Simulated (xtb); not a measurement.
**One shape, several levels: C3H6AlN (AlMe2(CN))**

Aim: a comparison of 3 runs (GFN-FF, GFN2-xTB, GFN1-xTB) of C3H6AlN (AlMe2(CN)). 

The calculation is run with xtb 6.7.1.

5 further runs of the same task are left out: 5 set aside as unsound or not needed.

## Step 1: Starting point

C3H6AlN has 11 atoms, charge 0, and is taken as a singlet. SMILES: `[CH3][Al]([CH3])[C]#N`. The shape comes from GFN2-xTB, which is rough for such elements, and wasn't checked as a minimum.

Bond lengths: Al1–C2 1.984 Å, Al1–C6 1.984 Å, Al1–C10 1.987 Å, C10–N11 1.153 Å, C2–H3 1.096 Å, C2–H4 1.096 Å, C2–H5 1.098 Å, C6–H7 1.096 Å, C6–H8 1.096 Å, C6–H9 1.098 Å. Some angles: C2–Al1–C6 132.9°, C2–Al1–C10 113.5°, C6–Al1–C10 113.6°, Al1–C10–N11 179.9°, Al1–C2–H3 113.4°, Al1–C2–H4 113.7°, Al1–C2–H5 109.6°, Al1–C6–H7 113.4°, Al1–C6–H8 113.6°, Al1–C6–H9 109.7°.

## Step 2: Energy and gradient at GFN-FF (run 1)

coord reads:

```
$coord
     -0.184758523205     -0.314469324399      0.002966870016  al
      3.539173572505     -0.753018066141     -0.023035761459  c
      4.465819674977     -0.029479727544      1.682196401619  h
      4.474512415150      0.173023323971     -1.621838549199  h
      4.000984842841     -2.772133738520     -0.142069610049  h
     -2.396758541124      2.712682954639      0.002721205619  c
     -2.246015088163      3.841926594932     -1.726831732683  h
     -2.021969158827      4.011605103662      1.571723012374  h
     -4.380876485675      2.127113520401      0.163858152266  h
     -2.074692517704     -3.558599957067      0.036433919683  c
     -3.175457985299     -5.438631786673      0.053894989074  n
$end
```

Launch:

```
$ xtb coord --grad --gfnff --parallel 1 | tee run.log
```

Output:

```text
* xtb version 6.7.1
[...]
         ::                     SUMMARY                     ::
         :::::::::::::::::::::::::::::::::::::::::::::::::::::
         :: total energy              -1.698517245354 Eh    ::
         :: gradient norm              0.023227783949 Eh/a0 ::
         ::.................................................::
         :: bond energy               -1.735543758355 Eh    ::
         :: angle energy               0.000770161826 Eh    ::
         :: torsion energy             0.000589381859 Eh    ::
         :: repulsion energy           0.075364319682 Eh    ::
         :: electrostat energy        -0.035656238485 Eh    ::
         :: dispersion energy         -0.004288696788 Eh    ::
         :: HB energy                  0.000000000000 Eh    ::
         :: XB energy                  0.000000000000 Eh    ::
         :: bonded atm energy          0.000247584907 Eh    ::
         :: external energy            0.000000000000 Eh    ::
         :: add. restraining           0.000000000000 Eh    ::
         :: total charge               0.000000000000 e     ::
[...]
molecular dipole:
                 x           y           z       tot (Debye)
 q only:        1.004       1.719      -0.017       5.059
           -------------------------------------------------
          | TOTAL ENERGY               -1.698517245354 Eh   |
          | GRADIENT NORM               0.023227783949 Eh/α |
           -------------------------------------------------
########################################################################
[WARNING] Runtime exception occurred
-1- gfnff_setup: Could not read topology file.
########################################################################
[...]
```

Standard error:

```text
normal termination of xtb
```

Wall time 0.017 s (1 thread of Intel Xeon 6975P-C (Granite Rapids), shared host).

## Step 3: Energy and forces at GFN2-xTB (run 2)

mol.coord reads:

```
$coord
     -0.184758523205     -0.314469324399      0.002966870016  al
      3.539173572505     -0.753018066141     -0.023035761459  c
      4.465819674977     -0.029479727544      1.682196401619  h
      4.474512415150      0.173023323971     -1.621838549199  h
      4.000984842841     -2.772133738520     -0.142069610049  h
     -2.396758541124      2.712682954639      0.002721205619  c
     -2.246015088163      3.841926594932     -1.726831732683  h
     -2.021969158827      4.011605103662      1.571723012374  h
     -4.380876485675      2.127113520401      0.163858152266  h
     -2.074692517704     -3.558599957067      0.036433919683  c
     -3.175457985299     -5.438631786673      0.053894989074  n
$end
```

Launch:

```
$ xtb mol.coord --grad -c 0 --json > xtb.out 2> xtb.err
```

Output:

```text
* xtb version 6.7.1
[...]
          :  # basis functions                  32          :
[...]
          :  # electrons                        26          :
[...]
          :  Hamiltonian                  GFN2-xTB          :
[...]
          :  net charge                          0          :
          :  unpaired electrons                  0          :
[...]
   *** convergence criteria satisfied after 14 iterations ***
[...]
         ::                     SUMMARY                     ::
         :::::::::::::::::::::::::::::::::::::::::::::::::::::
         :: total energy             -13.386940836310 Eh    ::
         :: gradient norm              0.000320777917 Eh/a0 ::
         :: HOMO-LUMO gap              3.906740210804 eV    ::
         ::.................................................::
         :: SCC energy               -13.610280884691 Eh    ::
         :: -> isotropic ES            0.032991524099 Eh    ::
         :: -> anisotropic ES          0.003082379162 Eh    ::
         :: -> anisotropic XC          0.012276135085 Eh    ::
         :: -> dispersion             -0.004688147662 Eh    ::
         :: repulsion energy           0.223340048380 Eh    ::
         :: add. restraining           0.000000000000 Eh    ::
         :: total charge              -0.000000000000 e     ::
         :::::::::::::::::::::::::::::::::::::::::::::::::::::
[...]
        13        2.0000           -0.3795054             -10.3269 (HOMO)
        14                         -0.2359353              -6.4201 (LUMO)
[...]
     #   Z          covCN         q      C6AA      α(0)
     1  13 al       2.514     0.276    97.506    20.278
     2   6 c        3.608    -0.211    25.319     7.268
     3   1 h        0.924     0.058     2.219     2.329
     4   1 h        0.924     0.059     2.214     2.327
     5   1 h        0.924     0.072     2.064     2.247
     6   6 c        3.608    -0.211    25.318     7.268
     7   1 h        0.924     0.059     2.216     2.328
     8   1 h        0.924     0.059     2.212     2.326
     9   1 h        0.924     0.072     2.063     2.246
    10   6 c        1.748    -0.014    31.673     9.103
    11   7 n        0.912    -0.217    25.734     7.336
[...]
          | TOTAL ENERGY              -13.386940836310 Eh   |
          | GRADIENT NORM               0.000320777917 Eh/α |
          | HOMO-LUMO GAP               3.906740210804 eV   |
           -------------------------------------------------
[...]
```

Standard error:

```text
normal termination of xtb
```

Wall time 0.025 s (1 thread of Intel Xeon 6975P-C (Granite Rapids), shared host).

## Step 4: Energy and forces at GFN1-xTB (run 3)

input.inp reads:

```
$chrg 0
$spin 0
$end
```

struc.xyz reads:

```xyz
11

Al    -0.09777000    -0.16641000     0.00157000
C      1.87285000    -0.39848000    -0.01219000
H      2.36321000    -0.01560000     0.89018000
H      2.36781000     0.09156000    -0.85824000
H      2.11723000    -1.46695000    -0.07518000
C     -1.26831000     1.43549000     0.00144000
H     -1.18854000     2.03306000    -0.91380000
H     -1.06998000     2.12285000     0.83172000
H     -2.31826000     1.12562000     0.08671000
C     -1.09788000    -1.88313000     0.01928000
N     -1.68038000    -2.87800000     0.02852000
```

Launch:

```
$ xtb --gfn1 --input input.inp --grad --json -- struc.xyz | tee run.log
```

Output:

```text
* xtb version 6.7.1
[...]
          :  # basis functions                  38          :
[...]
          :  # electrons                        26          :
[...]
          :  Hamiltonian                  GFN1-xTB          :
[...]
          :  net charge                          0          :
          :  unpaired electrons                  0          :
[...]
   *** convergence criteria satisfied after 9 iterations ***
[...]
         ::                     SUMMARY                     ::
         :::::::::::::::::::::::::::::::::::::::::::::::::::::
         :: total energy             -13.985911195626 Eh    ::
         :: gradient norm              0.021306119423 Eh/a0 ::
         :: HOMO-LUMO gap              5.174733547488 eV    ::
         ::.................................................::
         :: SCC energy               -14.191252432757 Eh    ::
         :: -> electrostatic           0.015242745417 Eh    ::
         :: repulsion energy           0.208509765750 Eh    ::
         :: dispersion energy         -0.003168528619 Eh    ::
         :: halogen bond corr.         0.000000000000 Eh    ::
         :: add. restraining           0.000000000000 Eh    ::
         :: total charge              -0.000000000000 e     ::
         :::::::::::::::::::::::::::::::::::::::::::::::::::::
[...]
        13        2.0000           -0.4275955             -11.6355 (HOMO)
        14                         -0.2374276              -6.4607 (LUMO)
[...]
     #   Z sym  total        # sym  WBO       # sym  WBO       # sym  WBO
 ---------------------------------------------------------------------------
     1  13 Al   3.109 --     6 C    0.903     2 C    0.903    10 C    0.803
                            11 N    0.176
     2   6 C    3.937 --     5 H    0.935     4 H    0.934     3 H    0.933
                             1 Al   0.903     6 C    0.136
     3   1 H    0.996 --     2 C    0.933
     4   1 H    0.996 --     2 C    0.934
     5   1 H    0.997 --     2 C    0.935
     6   6 C    3.937 --     9 H    0.935     8 H    0.934     7 H    0.933
                             1 Al   0.903     2 C    0.136
     7   1 H    0.996 --     6 C    0.933
     8   1 H    0.996 --     6 C    0.934
     9   1 H    0.997 --     6 C    0.935
    10   6 C    3.794 --    11 N    2.839     1 Al   0.803
[...]
          | TOTAL ENERGY              -13.985911195626 Eh   |
          | GRADIENT NORM               0.021306119423 Eh/α |
          | HOMO-LUMO GAP               5.174733547488 eV   |
           -------------------------------------------------
[...]
```

Standard error:

```text
normal termination of xtb
```

Wall time 0.025 s (1 thread of Intel Xeon 6975P-C (Granite Rapids), shared host).

## Step 5: The series

| run | level | energy (Eh) | dipole moment (D) | dispersion energy (kJ/mol) | largest force (eV/Å) | wall time |
| --- | --- | --- | --- | --- | --- | --- |
| 1 | GFN-FF | -1.698517 | 5.06 | -11.26 | 0.767 | 0.017 s |
| 2 | GFN2-xTB | -13.386941 | 4.58 | -12.31 | 0.008 | 0.025 s |
| 3 | GFN1-xTB | -13.985911 | 4.83 | -8.32 | 0.824 | 0.025 s |

## Step 6: Results

```
                       quantity         value
            run 3: total energy  -13.98591 Eh
           run 3: dipole moment        4.83 D
             run 3: HOMO energy     -11.64 eV
             run 3: LUMO energy      -6.46 eV
           run 3: HOMO–LUMO gap       5.17 eV
       run 3: dispersion energy  -8.32 kJ/mol
run 3: largest force on an atom    0.824 eV/Å
```

What this shows: The dipole moment (its size) runs from 4.58 D (GFN2-xTB) to 5.06 D (GFN-FF). Force-field and semi-empirical energies have zeros of their own, so their totals don't compare. All runs together took 0.067 s, the longest 0.025 s.
